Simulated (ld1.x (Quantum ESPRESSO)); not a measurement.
# A PAW potential for Nd, from input to tests

Task: generate the file, and judge it by its errors in other configurations, its logarithmic derivatives, its ghosts and its cutoff.

Method: ld1.x (Quantum ESPRESSO) 7.5, PBE, scalar-relativistic.

**1. The atom and the settings**

The settings as typed:

* element: neodymium (Nd, Z = 60)
* type: PAW
* frozen core: [Kr] 4d10
* valence charge: 14
* reference configuration: 4f4 5s2 5p6 5d0 6s2 6p0
* partial waves: 5s (bound): rcut 2.10, rcutus 2.25 bohr; 6s (bound): rcut 2.10, rcutus 2.25 bohr; 5p (bound): rcut 3.10, rcutus 3.65 bohr; 6p (bound, empty): rcut 3.10, rcutus 3.65 bohr; 5d (bound, empty): rcut 2.05, rcutus 2.25 bohr; 5d channel at 0.6 Ry: rcut 2.05, rcutus 2.25 bohr; 4f (bound): rcut 1.00, rcutus 1.25 bohr; 4f channel at 3.15 Ry: rcut 1.00, rcutus 1.25 bohr
* local potential: all-electron potential smoothed inside 3.30 bohr (lloc = -1)
* core correction: Bessel-smoothed model core inside 1.25 bohr
* augmentation charge: PSQ, inside the norm-conserving radii

An earlier all-electron run gives the scale for the radii.

All-electron outer shells of the reference configuration (PBE, scalar-relativistic, ld1.x):

```
shell  level (eV)  outermost node (bohr)  outermost maximum (bohr)
   4p     -225.97                   0.32                      0.59
   4d     -116.67                   0.29                      0.62
   5s      -40.46                   0.72                      1.32
   5p      -22.09                   0.77                      1.50
   6s       -3.50                   1.77                      3.78
   5d       -1.92                   0.88                      2.24
   4f       -1.75                      –                      0.67
   6p       -1.23                   2.14                      5.04
```

**2. Generation**

Nd.in

```
 &input
   title='Nd', zed=60., rel=1, dft='PBE', iswitch=3,
   config='[Xe] 4f4 5d0 6s2 6p0',
   nld=4, rlderiv=3.95, eminld=-5.0, emaxld=5.0, deld=0.02
 /
 &inputp
   pseudotype=3, lpaw=.true., tm=.true., lloc=-1, rcloc=3.30,
   nlcc=.true., new_core_ps=.true., rcore=1.25,
   which_augfun='PSQ', rmatch_augfun_nc=.true.,
   file_pseudopw='Nd.UPF', file_wfcaegen='ae.wfc', file_wfcncgen='nc.wfc', file_beta='beta', file_chi='chi', file_wfcusgen='us.wfc'
 /
8
5S  1  0   2.00   0.00  2.10  2.25  0.0
6S  2  0   2.00   0.00  2.10  2.25  0.0
5P  2  1   6.00   0.00  3.10  3.65  0.0
6P  3  1   0.00   0.00  3.10  3.65  0.0
5D  3  2   0.00   0.00  2.05  2.25  0.0
5D  3  2   0.00   0.60  2.05  2.25  0.0
4F  4  3   4.00   0.00  1.00  1.25  0.0
4F  4  3   0.00   3.15  1.00  1.25  0.0
 &test
   configts(1)='4f4 5s2 5p6 5d0 6s2 6p0'
 /
```

Started as:

```
$ ld1.x < Nd.in > Nd.out
```

What the program wrote to Nd.out (without the banner and most projector matrices):

```text
     Program LD1 v.7.5
     --------------------------- All-electron run ----------------------------

     Nd
     scalar relativistic calculation

     atomic number is 60.00
     dft =PBE   lsd =0 sic =0 latt =0  beta=0.20 tr2=1.0E-14
     Exchange-correlation= PBE
                           (   1   4   3   4   0   0   0)
     mesh =1257 r(mesh) = 100.04854 a.u. xmin = -7.00 dx = 0.01250
     1 Ry =  13.60569312 eV, c = 137.03599908

     n l     nl                  e(Ry)          e(Ha)          e(eV)
     1 0     1S 1( 2.00)     -3190.1189     -1595.0594    -43403.7785
     2 0     2S 1( 2.00)      -515.9784      -257.9892     -7020.2431
     2 1     2P 1( 6.00)      -461.2298      -230.6149     -6275.3515
     3 0     3S 1( 2.00)      -111.9436       -55.9718     -1523.0700
     3 1     3P 1( 6.00)       -94.6801       -47.3401     -1288.1884
     4 0     4S 1( 2.00)       -22.2614       -11.1307      -302.8824
     4 1     4P 1( 6.00)       -16.6084        -8.3042      -225.9694
     3 2     3D 1(10.00)       -70.7413       -35.3706      -962.4844
     5 0     5S 1( 2.00)        -2.9740        -1.4870       -40.4628
     5 1     5P 1( 6.00)        -1.6235        -0.8117       -22.0885
     4 2     4D 1(10.00)        -8.5754        -4.2877      -116.6739
     4 3     4F 1( 4.00)        -0.1287        -0.0644        -1.7511
     5 2     5D 1( 0.00)        -0.1409        -0.0705        -1.9173
     6 0     6S 1( 2.00)        -0.2574        -0.1287        -3.5017
     6 1     6P 1( 0.00)        -0.0905        -0.0453        -1.2318

     final scf error:  2.0E-15 reached in  33 iterations

     Etot =  -19247.976099 Ry,   -9623.988049 Ha, -261882.056035 eV

     Ekin =   20487.125564 Ry,   10243.562782 Ha,  278741.543393 eV
     Encl =  -46749.361189 Ry,  -23374.680594 Ha, -636057.462031 eV
     Eh   =    7458.516287 Ry,    3729.258143 Ha,  101478.283748 eV
     Exc  =    -444.256760 Ry,    -222.128380 Ha,   -6044.421145 eV

     normalization and overlap integrals

     s(1S/1S) =  1.000000  <r> =   0.0236  <r2> =    0.0008  r(max) =   0.0151
     s(2S/2S) =  1.000000  <r> =   0.1010  <r2> =    0.0120  r(max) =   0.0857
     s(2P/2P) =  1.000000  <r> =   0.0888  <r2> =    0.0096  r(max) =   0.0693
     s(3S/3S) =  1.000000  <r> =   0.2663  <r2> =    0.0810  r(max) =   0.2449
     s(3P/3P) =  1.000000  <r> =   0.2645  <r2> =    0.0811  r(max) =   0.2389
     s(4S/4S) =  1.000000  <r> =   0.6073  <r2> =    0.4161  r(max) =   0.5659
     s(4P/4P) =  1.000000  <r> =   0.6431  <r2> =    0.4703  r(max) =   0.5875
     s(3D/3D) =  1.000000  <r> =   0.2417  <r2> =    0.0688  r(max) =   0.1956
     s(5S/5S) =  1.000000  <r> =   1.4729  <r2> =    2.4409  r(max) =   1.3240
     s(5P/5P) =  1.000000  <r> =   1.7289  <r2> =    3.3995  r(max) =   1.5003
     s(4D/4D) =  1.000000  <r> =   0.7070  <r2> =    0.5802  r(max) =   0.6176
     s(4F/4F) =  1.000001  <r> =   1.1296  <r2> =    1.8440  r(max) =   0.6657
     s(5D/5D) =  1.000000  <r> =   3.3226  <r2> =   13.7749  r(max) =   2.2382
     s(6S/6S) =  1.000000  <r> =   4.4360  <r2> =   22.3352  r(max) =   3.7835
     s(6P/6P) =  1.000000  <r> =   6.1391  <r2> =   43.2793  r(max) =   5.0438

     ------------------------ End of All-electron run ------------------------

     --------------------- Generating PAW atomic setup --------------------

      Generating local potential from pseudized AE potential:
      Matching radius rcloc =   3.3000

      Local pseudo, rcloc= 3.339 Estimated cut-off energy=     2.16 Ry

      Computing core charge for nlcc:

       r > 1.26 : true rho core
      Core charge pseudized with two Bessel functions
      Integrated core pseudo-charge :  12.50
      Wfc-us  5S rcutus= 2.238  Estimated cut-off energy=    10.86 Ry
      Wfc-us  6S rcutus= 2.238  Estimated cut-off energy=    21.50 Ry
      Wfc-us  5P rcutus= 3.690  Estimated cut-off energy=     6.59 Ry
      Wfc-us  6P rcutus= 3.690  Estimated cut-off energy=    12.33 Ry
      Wfc-us  5D rcutus= 2.238  Estimated cut-off energy=    22.13 Ry
      Wfc-us  5D rcutus= 2.238  Estimated cut-off energy=    23.72 Ry
      Wfc-us  4F rcutus= 1.259  Estimated cut-off energy=    98.80 Ry
      Wfc-us  4F rcutus= 1.259  Estimated cut-off energy=   159.32 Ry

     Required augmentation: PSQ   radius:    3.650000

     Q pseudized with Bessel functions
     Expected ecutrho=     568.2107 due to l1=  3   l2=  3

     Estimated PAW energy = -536.963303 Ryd

     The PAW screened D coefficients
     0.22730     0.28803     0.00000     0.00000     0.00000     0.00000
     0.00000     0.00000
     0.28803     0.05632     0.00000     0.00000     0.00000     0.00000
     0.00000     0.00000
     0.00000     0.00000    -1.39627     0.12933     0.00000     0.00000
     0.00000     0.00000
     0.00000     0.00000     0.12933    -0.22976     0.00000     0.00000
     0.00000     0.00000
     0.00000     0.00000     0.00000     0.00000    -0.29164    -0.29322
     0.00000     0.00000
     0.00000     0.00000     0.00000     0.00000    -0.29322    -0.29707
     0.00000     0.00000
     0.00000     0.00000     0.00000     0.00000     0.00000     0.00000
    -6.57909    -3.96557
     0.00000     0.00000     0.00000     0.00000     0.00000     0.00000
    -3.96557    -5.65881

     The PAW descreened D coefficients (US)
    -1.84235    -0.68591     0.00000     0.00000     0.00000     0.00000
     0.00000     0.00000
    -0.68591    -0.32716     0.00000     0.00000     0.00000     0.00000
     0.00000     0.00000
     0.00000     0.00000     1.34695    -0.31996     0.00000     0.00000
     0.00000     0.00000
     0.00000     0.00000    -0.31996    -2.90602     0.00000     0.00000
     0.00000     0.00000
     0.00000     0.00000     0.00000     0.00000    -0.24664    -0.25980
     0.00000     0.00000
     0.00000     0.00000     0.00000     0.00000    -0.25980    -0.27286
     0.00000     0.00000
     0.00000     0.00000     0.00000     0.00000     0.00000     0.00000
    -4.34854    -2.58228
     0.00000     0.00000     0.00000     0.00000     0.00000     0.00000
    -2.58228    -4.74310

     ------------------- End of pseudopotential generation -------------------

     [... the all-electron block is printed once more ...]


     Computing logarithmic derivative in   3.95280
     Computing logarithmic derivative in   3.95280
     Computing the partial wave expansion
     R is outside the sphere for l=    0 j= 0.00
     R is outside the sphere for l=    0 j= 0.00
     R is outside the sphere for l=    1 j= 0.00
     R is outside the sphere for l=    1 j= 0.00
     R is outside the sphere for l=    2 j= 0.00
     R is outside the sphere for l=    2 j= 0.00
     R is outside the sphere for l=    3 j= 0.00
     R is outside the sphere for l=    3 j= 0.00

     ---------------------- Testing the pseudopotential ----------------------

     Nd
     scalar relativistic calculation

     atomic number is 60.00   valence charge is 14.00
     dft = SLA  PW   PBX  PBC   lsd =0 sic =0 latt =0  beta=0.20 tr2=1.0E-14
     mesh =1257 r(mesh) = 100.04854 xmin = -7.00 dx = 0.01250

     n l     nl             e AE (Ry)        e PS (Ry)    De AE-PS (Ry)
     4 3     4F   1( 4.00)       -0.12871       -0.12880        0.00009
     1 0     5S   1( 2.00)       -2.97396       -2.97404        0.00008
     2 1     5P   1( 6.00)       -1.62347       -1.62354        0.00007
     3 2     5D   1( 0.00)       -0.14092       -0.14096        0.00005
     2 0     6S   1( 2.00)       -0.25737       -0.25740        0.00003
     3 1     6P   1( 0.00)       -0.09054       -0.09057        0.00003

     eps = 4.5E-15  iter =  8

     Etot =  -19247.976099 Ry,   -9623.988049 Ha, -261882.056035 eV
     Etotps =  -536.963312 Ry,    -268.481656 Ha,   -7305.758047 eV

     Ekin =     221.082257 Ry,     110.541129 Ha,    3007.977350 eV
     Encl =    -415.052547 Ry,    -207.526273 Ha,   -5647.077579 eV
     Ehrt =     101.263599 Ry,      50.631799 Ha,    1377.761447 eV
     Ecxc =    -444.256622 Ry,    -222.128311 Ha,   -6044.419264 eV
     (Ecc =     -28.068410 Ry,     -14.034205 Ha,    -381.890172 eV)

     ---------------------- End of pseudopotential test ----------------------
```

It took 2.3 s on 1 thread of Neoverse-V1, shared host. This counts the later configuration tests of the new file too.

All-electron and pseudo partial waves u(r) = r·R(r), from the program's wave files:

| r (bohr) | 4f AE | 4f PS |
| --- | --- | --- |
| 0.182 | 0.2182 | 0.0077 |
| 0.365 | 0.6854 | 0.1002 |
| 0.548 | 0.9218 | 0.3504 |
| 0.730 | 0.9450 | 0.6507 |
| 0.912 | 0.8728 | 0.8062 |
| 1.095 | 0.7726 | 0.7715 |
| 1.277 | 0.6733 | 0.6733 |
| 1.460 | 0.5824 | 0.5824 |
| 1.642 | 0.5029 | 0.5029 |
| 1.825 | 0.4340 | 0.4340 |
| 2.007 | 0.3753 | 0.3753 |
| 2.190 | 0.3253 | 0.3253 |
| 2.372 | 0.2832 | 0.2832 |
| 2.555 | 0.2474 | 0.2474 |
| 2.738 | 0.2171 | 0.2171 |
| 2.920 | 0.1915 | 0.1915 |
| 3.102 | 0.1698 | 0.1698 |
| 3.285 | 0.1511 | 0.1511 |
| 3.468 | 0.1351 | 0.1351 |
| 3.650 | 0.1214 | 0.1214 |
| 3.832 | 0.1095 | 0.1095 |
| 4.015 | 0.0989 | 0.0989 |
| 4.198 | 0.0896 | 0.0896 |
| 4.380 | 0.0814 | 0.0814 |
| 4.562 | 0.0741 | 0.0741 |
| 4.745 | 0.0675 | 0.0675 |

(Part 1 of 2 ends here.)
